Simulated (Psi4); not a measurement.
**B2H4F2 (SMILES [BH2-]1[F+][BH2-][F+]1) at CAM-B3LYP/cc-pVDZ**

Aim: the vertical singlet–triplet gap of B2H4F2 at CAM-B3LYP/cc-pVDZ, from 2 runs. 

Program for the calculation: Psi4 1.11.

## 1. The molecule

B2H4F2: 8 atoms, total charge 0, spin state singlet. As SMILES, `[BH2-]1[F+][BH2-][F+]1`. The coordinates come from a PBE0-D4/def2-TZVP relaxation.

Bond lengths: B1–F2 1.538 Å, F2–B3 1.538 Å, B1–F4 1.538 Å, B3–F4 1.538 Å, B1–H5 1.190 Å, B1–H6 1.190 Å, B3–H7 1.190 Å, B3–H8 1.190 Å. Some angles: B1–F2–B3 91.9°, F2–B1–F4 88.1°, F2–B3–F4 88.1°, B1–F4–B3 91.9°, F2–B1–H5 110.0°, F2–B1–H6 110.0°, F4–B1–H5 110.0°, F4–B1–H6 110.0°, F2–B3–H7 110.0°, F2–B3–H8 110.0°.

## 2. A single-point energy at CAM-B3LYP/cc-pVDZ

input.inp reads:

```
memory 2.2 GB

molecule system {
  0 1
  B     -0.92218635     1.79013756    -0.55520154
  F      1.20432246     1.01289320     1.26725034
  B      0.92218635    -1.78994859     0.55539051
  F     -1.20337760    -1.01270423    -1.26819520
  H     -0.06803014     2.94287049    -2.28713553
  H     -2.72158356     2.47251766     0.60849181
  H      2.72158356    -2.47384047    -0.60773592
  H      0.06689630    -2.94192563     2.28713553
  units au
  symmetry c1
  no_reorient
  no_com
}

set basis cc-pVDZ
set reference rks
set puream true
set e_convergence 1e-09
set d_convergence 1e-08
set scf_type pk
set dft_radial_points 99
set dft_spherical_points 590

energy("cam-b3lyp")
print_variables()
```

Launch:

```bash
psi4 -i input.inp -o input.out -n 1
```

input.out:

```text
[...]
  Running in c1 symmetry.
[...]
  Nuclear repulsion =  118.500675984207220
[...]
  Multiplicity = 1
[...]
  Nalpha       = 16
  Nbeta        = 16
[...]
    Number of basis functions: 76
[...]
   @RKS iter   1:  -251.74149847632040   -6.88215e-01   3.15674e-03 DIIS/ADIIS
[...]
   @RKS iter  10:  -251.76636849656262   -1.47793e-12   1.12569e-09 DIIS
[...]
    Orbital Energies [Eh]
    ---------------------
    Doubly Occupied:
       1A    -24.836690     2A    -24.836652     3A     -6.914244
       4A     -6.914193     5A     -1.375815     6A     -1.317399
       7A     -0.712848     8A     -0.695367     9A     -0.637871
      10A     -0.617828    11A     -0.545076    12A     -0.541708
      13A     -0.529560    14A     -0.470987    15A     -0.429220
      16A     -0.387439
[...]
  @RKS Final Energy:  -251.76636849656262
   => Energetics <=
    Nuclear Repulsion Energy =            118.5006759842072199
    One-Electron Energy =                -581.6781571341052768
    Two-Electron Energy =                 233.7980237178054210
    DFT Exchange-Correlation Energy =     -22.3869110644699560
    Empirical Dispersion Energy =           0.0000000000000000
    VV10 Nonlocal Energy =                  0.0000000000000000
    Total Energy =                       -251.7663684965626203
[...]
 Multipole Moments:
 ------------------------------------------------------------------------------------
     Multipole            Electronic (a.u.)      Nuclear  (a.u.)        Total (a.u.)
 ------------------------------------------------------------------------------------
 L = 1.  Multiply by 2.5417464519 to convert [e a0] to [Debye]
 Dipole X            :         -0.0073793            0.0073699           -0.0000094
 Dipole Y            :         -0.0020336            0.0022676            0.0002341
 Dipole Z            :          0.0069490           -0.0068030            0.0001460
 Magnitude           :                                                    0.0002760
[...]
```

Run time: 12 s. Hardware: 1 thread of Intel Xeon 6975P-C (Granite Rapids), shared host; peak memory 1.3 GiB.

## 3. The triplet, same level

b2f2h4_ase.py reads:

```python
import numpy as np
from ase.calculators.psi4 import Psi4
from ase import Atoms

a = Atoms(['B', 'F', 'B', 'F', 'H', 'H', 'H', 'H'], positions=[
    [-0.488000, 0.947300, -0.293800],
    [0.637300, 0.536000, 0.670600],
    [0.488000, -0.947200, 0.293900],
    [-0.636800, -0.535900, -0.671100],
    [-0.036000, 1.557300, -1.210300],
    [-1.440200, 1.308400, 0.322000],
    [1.440200, -1.309100, -0.321600],
    [0.035400, -1.556800, 1.210300],
])
calc = Psi4(atoms=a, method='cam-b3lyp', basis='cc-pVDZ', memory='2200MB', num_threads=1, charge=0, multiplicity=3, label='psi4-calc', reference='uks')
calc.psi4.set_options({'puream': True, 'e_convergence': 1e-09, 'd_convergence': 1e-08, 'scf_type': 'pk', 'dft_radial_points': 99, 'dft_spherical_points': 590, 'maxiter': 100})
a.calc = calc

print(f'energy: {a.get_potential_energy():.6f} eV')
```

Launch:

```bash
python b2f2h4_ase.py
```

psi4-calc.dat:

```text
[...]
  Running in c1 symmetry.
[...]
  Nuclear repulsion =  118.500675990828697
[...]
  Multiplicity = 3
[...]
  Nalpha       = 17
  Nbeta        = 15
[...]
    Number of basis functions: 76
[...]
   @UKS iter   1:  -251.44962455202455   -3.96341e-01   2.75607e-03 DIIS/ADIIS
[...]
   @UKS iter  13:  -251.47981479035789   -9.66338e-13   2.94299e-09 DIIS
[...]
   @S^2 Observed:                2.004648946E+00
[...]
    Orbital Energies [Eh]
    ---------------------
    Alpha Occupied:
       1A    -24.868004     2A    -24.867987     3A     -6.910734
       4A     -6.910636     5A     -1.397826     6A     -1.341098
       7A     -0.731417     8A     -0.713992     9A     -0.656223
      10A     -0.648013    11A     -0.577327    12A     -0.566974
      13A     -0.561322    14A     -0.500536    15A     -0.469286
      16A     -0.428904    17A     -0.108406
    Alpha Virtual:
      18A      0.091820    19A      0.104902    20A      0.159818
      21A      0.179224    22A      0.190933    23A      0.225431
      24A      0.234927    25A      0.257881    26A      0.338192
[...]
  @UKS Final Energy:  -251.47981479035789
   => Energetics <=
    Nuclear Repulsion Energy =            118.5006759908286966
    One-Electron Energy =                -581.0340534002434651
    Two-Electron Energy =                 233.3478935338622193
    DFT Exchange-Correlation Energy =     -22.2943309148053643
    Empirical Dispersion Energy =           0.0000000000000000
    VV10 Nonlocal Energy =                  0.0000000000000000
    Total Energy =                       -251.4798147903578922
  UHF NO Occupations:
  HONO-2 :   15  A 1.9991972
  HONO-1 :   16  A 1.0000000
[...]
 Multipole Moments:
 ------------------------------------------------------------------------------------
     Multipole            Electronic (a.u.)      Nuclear  (a.u.)        Total (a.u.)
 ------------------------------------------------------------------------------------
 L = 1.  Multiply by 2.5417464519 to convert [e a0] to [Debye]
 Dipole X            :          0.0010643           -0.0010280            0.0000363
 Dipole Y            :          0.0000595           -0.0003753           -0.0003158
 Dipole Z            :         -0.0006230            0.0007458            0.0001228
 Magnitude           :                                                    0.0003408
[...]
```

Standard output:

```text
energy: -6843.114318 eV
```

Wall time 20 s (1 thread of Intel Xeon 6975P-C (Granite Rapids), shared host); peak memory 1.3 GiB.

## 4. Results

At CAM-B3LYP/cc-pVDZ:

| quantity | value |
| --- | --- |
| singlet: total energy | -251.76637 Eh |
| singlet: dipole moment | 0.00 D |
| singlet: HOMO energy | -10.54 eV |
| singlet: LUMO energy | 1.45 eV |
| singlet: HOMO–LUMO gap | 11.99 eV |
| triplet: total energy | -251.47981 Eh |
| triplet: dipole moment | 0.00 D |
| triplet: HOMO energy (highest over α and β) | -2.95 eV |
| triplet: ⟨S²⟩ | 2.005 |
| vertical energy of the triplet above the singlet | 7.798 eV |

**Reading.** At this shape the triplet lies 7.80 eV (752 kJ/mol) above the singlet.
